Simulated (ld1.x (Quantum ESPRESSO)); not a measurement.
# Pseudopotential generation for Cl: ultrasoft, PBEsol

Task: generate the file, and judge it by its errors in other configurations, its logarithmic derivatives, its ghosts and its cutoff.

Program: ld1.x (Quantum ESPRESSO) 7.5. Reference atom: PBEsol, non-relativistic, spherical and spin-unpolarised. All values are calculated.

### 1 The design

The settings as typed:

| Item | Value |
| --- | --- |
| element | chlorine (Cl, Z = 17) |
| type | ultrasoft |
| frozen core | [He] |
| valence charge | 15 |
| reference configuration | 2s2 2p6 3s2 3p5 |
| partial waves | 2s (bound): rcut 0.60, rcutus 0.65 bohr; 3s (bound): rcut 0.60, rcutus 0.65 bohr; 2p (bound): rcut 0.60, rcutus 0.65 bohr; 3p (bound): rcut 0.60, rcutus 0.65 bohr; 3d channel at 0.15 Ry: rcut 0.55, rcutus 0.65 bohr; 3d channel at 0.8 Ry: rcut 0.55, rcutus 0.65 bohr |
| local potential | all-electron potential smoothed inside 0.60 bohr (lloc = -1) |
| core correction | a·sin(br)/r model core, default radius (core density twice the valence density) |
| augmentation charge | built from norm-conserving waves at rcut, not smoothed further |

The nodes and maxima of the atom's own shells, from an earlier all-electron run, set the scale for the radii.

All-electron outer shells of the reference configuration (PBEsol, non-relativistic, ld1.x):

```json
{"shell": "1s", "level (eV)": "-2736.04", "outermost node (bohr)": "–", "outermost maximum (bohr)": "0.06"}
{"shell": "2s", "level (eV)": "-250.48", "outermost node (bohr)": "0.12", "outermost maximum (bohr)": "0.36"}
{"shell": "2p", "level (eV)": "-191.36", "outermost node (bohr)": "–", "outermost maximum (bohr)": "0.30"}
{"shell": "3s", "level (eV)": "-20.45", "outermost node (bohr)": "0.56", "outermost maximum (bohr)": "1.29"}
{"shell": "3p", "level (eV)": "-8.58", "outermost node (bohr)": "0.53", "outermost maximum (bohr)": "1.43"}
```

### 2 Generating the potential

Contents of Cl.in:

```
 &input
   title='Cl', zed=17., rel=0, dft='PBESOL', iswitch=3,
   config='[Ne] 3s2 3p5 3d-2',
   nld=3, rlderiv=0.70, eminld=-20.0, emaxld=5.0, deld=0.04
 /
 &inputp
   pseudotype=3, tm=.true., lloc=-1, rcloc=0.60,
   nlcc=.true.,
   file_pseudopw='Cl.UPF', file_wfcaegen='ae.wfc', file_wfcncgen='nc.wfc', file_beta='beta', file_chi='chi', file_wfcusgen='us.wfc'
 /
6
2S  1  0   2.00   0.00  0.60  0.65  0.0
3S  2  0   2.00   0.00  0.60  0.65  0.0
2P  2  1   6.00   0.00  0.60  0.65  0.0
3P  3  1   5.00   0.00  0.60  0.65  0.0
3D  3  2  -2.00   0.15  0.55  0.65  0.0
3D  3  2  -2.00   0.80  0.55  0.65  0.0
 &test
   configts(1)='2s2 2p6 3s2 3p5'
 /
```

Launch:

```
$ ld1.x < Cl.in > Cl.out
```

What the program wrote to Cl.out (without the banner and most projector matrices):

```text
     Program LD1 v.7.5
     --------------------------- All-electron run ----------------------------

     Cl

     atomic number is 17.00
     dft =PBESOL   lsd =0 sic =0 latt =0  beta=0.20 tr2=1.0E-14
     Exchange-correlation= PBESOL
                           (   1   4  10   8   0   0   0)
     mesh =1157 r(mesh) = 101.16842 a.u. xmin = -7.00 dx = 0.01250
     1 Ry =  13.60569312 eV

     n l     nl                  e(Ry)          e(Ha)          e(eV)
     1 0     1S 1( 2.00)      -201.0951      -100.5475     -2736.0376
     2 0     2S 1( 2.00)       -18.4097        -9.2048      -250.4765
     2 1     2P 1( 6.00)       -14.0648        -7.0324      -191.3612
     3 0     3S 1( 2.00)        -1.5034        -0.7517       -20.4549
     3 1     3P 1( 5.00)        -0.6303        -0.3152        -8.5758

     final scf error:  9.5E-15 reached in  24 iterations

     Etot =    -918.551818 Ry,    -459.275909 Ha,  -12497.534150 eV

     Ekin =     917.270711 Ry,     458.635356 Ha,   12480.103808 eV
     Encl =   -2186.972013 Ry,   -1093.486006 Ha,  -29755.270071 eV
     Eh   =     405.666345 Ry,     202.833172 Ha,    5519.371796 eV
     Exc  =     -54.516861 Ry,     -27.258431 Ha,    -741.739684 eV

     normalization and overlap integrals

     s(1S/1S) =  1.000000  <r> =   0.0915  <r2> =    0.0113  r(max) =   0.0603
     s(2S/2S) =  1.000000  <r> =   0.4470  <r2> =    0.2373  r(max) =   0.3649
     s(2P/2P) =  1.000000  <r> =   0.4079  <r2> =    0.2073  r(max) =   0.3025
     s(3S/3S) =  1.000000  <r> =   1.5431  <r2> =    2.7732  r(max) =   1.2895
     s(3P/3P) =  1.000000  <r> =   1.8434  <r2> =    4.0983  r(max) =   1.4252

     ------------------------ End of All-electron run ------------------------

     --------------------- Generating US pseudopotential ---------------------

      Generating local potential from pseudized AE potential:
      Matching radius rcloc =   0.6000

      Local pseudo, rcloc= 0.602 Estimated cut-off energy=    65.77 Ry

      Computing core charge for nlcc:

       r > 0.12 : true rho core
       r < 0.12 : rho core = a sin(br)/r    a= 122.02  b=  20.11

      Integrated core pseudo-charge :   1.24

      Wfc   2S  rcut= 0.602  Using Troullier-Martins method
      Wfc-us  2S rcutus= 0.648  Estimated cut-off energy=   121.69 Ry

      Wfc   3S  rcut= 0.602  Using Troullier-Martins method
      Wfc-us  3S rcutus= 0.648  Estimated cut-off energy=   238.66 Ry

      Wfc   2P  rcut= 0.602  Using Troullier-Martins method
      Wfc-us  2P rcutus= 0.648  Estimated cut-off energy=   194.42 Ry

      Wfc   3P  rcut= 0.602  Using Troullier-Martins method
      Wfc-us  3P rcutus= 0.648  Estimated cut-off energy=   365.55 Ry

      Wfc   3D  rcut= 0.544  Using Troullier-Martins method
      Wfc-us  3D rcutus= 0.648  Estimated cut-off energy=   249.19 Ry

      Wfc   3D  rcut= 0.544  Using Troullier-Martins method
      Wfc-us  3D rcutus= 0.648  Estimated cut-off energy=   249.92 Ry

     ------------------- End of pseudopotential generation -------------------

     [... the all-electron block is printed once more ...]


     Computing logarithmic derivative in   0.70332

       Warning: n=1, l=0 expected 0 nodes, found 1
       Setting wfc to zero for this iteration
       (This warning will only be printed once per wavefunction)

     Computing logarithmic derivative in   0.70332
     Computing the partial wave expansion
     R is outside the sphere for l=    0 j= 0.00
     R is outside the sphere for l=    0 j= 0.00
     R is outside the sphere for l=    1 j= 0.00
     R is outside the sphere for l=    1 j= 0.00
     R is outside the sphere for l=    2 j= 0.00
     R is outside the sphere for l=    2 j= 0.00

     ---------------------- Testing the pseudopotential ----------------------

     Cl

     atomic number is 17.00   valence charge is 15.00
     dft =PBESOL   lsd =0 sic =0 latt =0  beta=0.20 tr2=1.0E-14
     mesh =1157 r(mesh) = 101.16842 xmin = -7.00 dx = 0.01250

     n l     nl             e AE (Ry)        e PS (Ry)    De AE-PS (Ry)
     1 0     2S   1( 2.00)      -18.40968      -19.35369        0.94400  !
     2 1     2P   1( 6.00)      -14.06479      -15.00471        0.93992  !
     2 0     3S   1( 2.00)       -1.50341       -1.37959       -0.12382  !
     3 1     3P   1( 5.00)       -0.63031       -0.59931       -0.03100  !

     eps = 6.1E-15  iter = 25

     Etot =    -918.551818 Ry,    -459.275909 Ha,  -12497.534150 eV
     Etotps =  -367.978056 Ry,    -183.989028 Ha,   -5006.596503 eV

     Ekin =     154.593167 Ry,      77.296583 Ha,    2103.347188 eV
     Encl =    -734.865884 Ry,    -367.432942 Ha,   -9998.359709 eV
     Ehrt =     234.715044 Ry,     117.357522 Ha,    3193.460855 eV
     Ecxc =     -42.021597 Ry,     -21.010798 Ha,    -571.732949 eV
     (Ecc =      -7.981735 Ry,      -3.990868 Ha,    -108.597040 eV)
     Epseu=      19.601215 Ry,       9.800607 Ha,     266.688112 eV

     ---------------------- End of pseudopotential test ----------------------
```

Run time: 5.3 s. Hardware: 1 thread, shared host. (Generation and the later configuration tests together.)

Partial waves on a coarse radial grid (AE all-electron, PS pseudo):

```csv
r (bohr),3s AE,3s PS,2s AE,2s PS
0.032,0.2190,-0.1200,-0.6805,0.2572
0.065,0.2124,-0.2377,-0.6711,0.5148
0.098,0.1016,-0.3436,-0.3450,0.7575
0.130,-0.0364,-0.4303,0.0678,0.9722
0.162,-0.1691,-0.4979,0.4735,1.1614
0.195,-0.2825,-0.5453,0.8351,1.3255
0.228,-0.3649,-0.5693,1.1201,1.4553
0.260,-0.4140,-0.5707,1.3218,1.5471
0.292,-0.4350,-0.5522,1.4562,1.6055
0.325,-0.4308,-0.5150,1.5345,1.6323
0.358,-0.4046,-0.4627,1.5629,1.6281
0.390,-0.3624,-0.4007,1.5529,1.5980
0.422,-0.3073,-0.3308,1.5150,1.5467
0.455,-0.2407,-0.2533,1.4546,1.4763
0.488,-0.1671,-0.1729,1.3792,1.3933
0.520,-0.0917,-0.0938,1.2970,1.3053
0.552,-0.0143,-0.0147,1.2098,1.2139
0.585,0.0658,0.0658,1.1180,1.1193
0.618,0.1447,0.1448,1.0267,1.0269
0.650,0.2191,0.2191,0.9404,0.9404
0.682,0.2905,0.2905,0.8576,0.8576
0.715,0.3604,0.3604,0.7768,0.7768
0.748,0.4261,0.4261,0.7011,0.7011
0.780,0.4855,0.4855,0.6328,0.6328
0.812,0.5405,0.5405,0.5696,0.5696
0.845,0.5925,0.5925,0.5100,0.5100
```

(Part 1 of 2 ends here.)
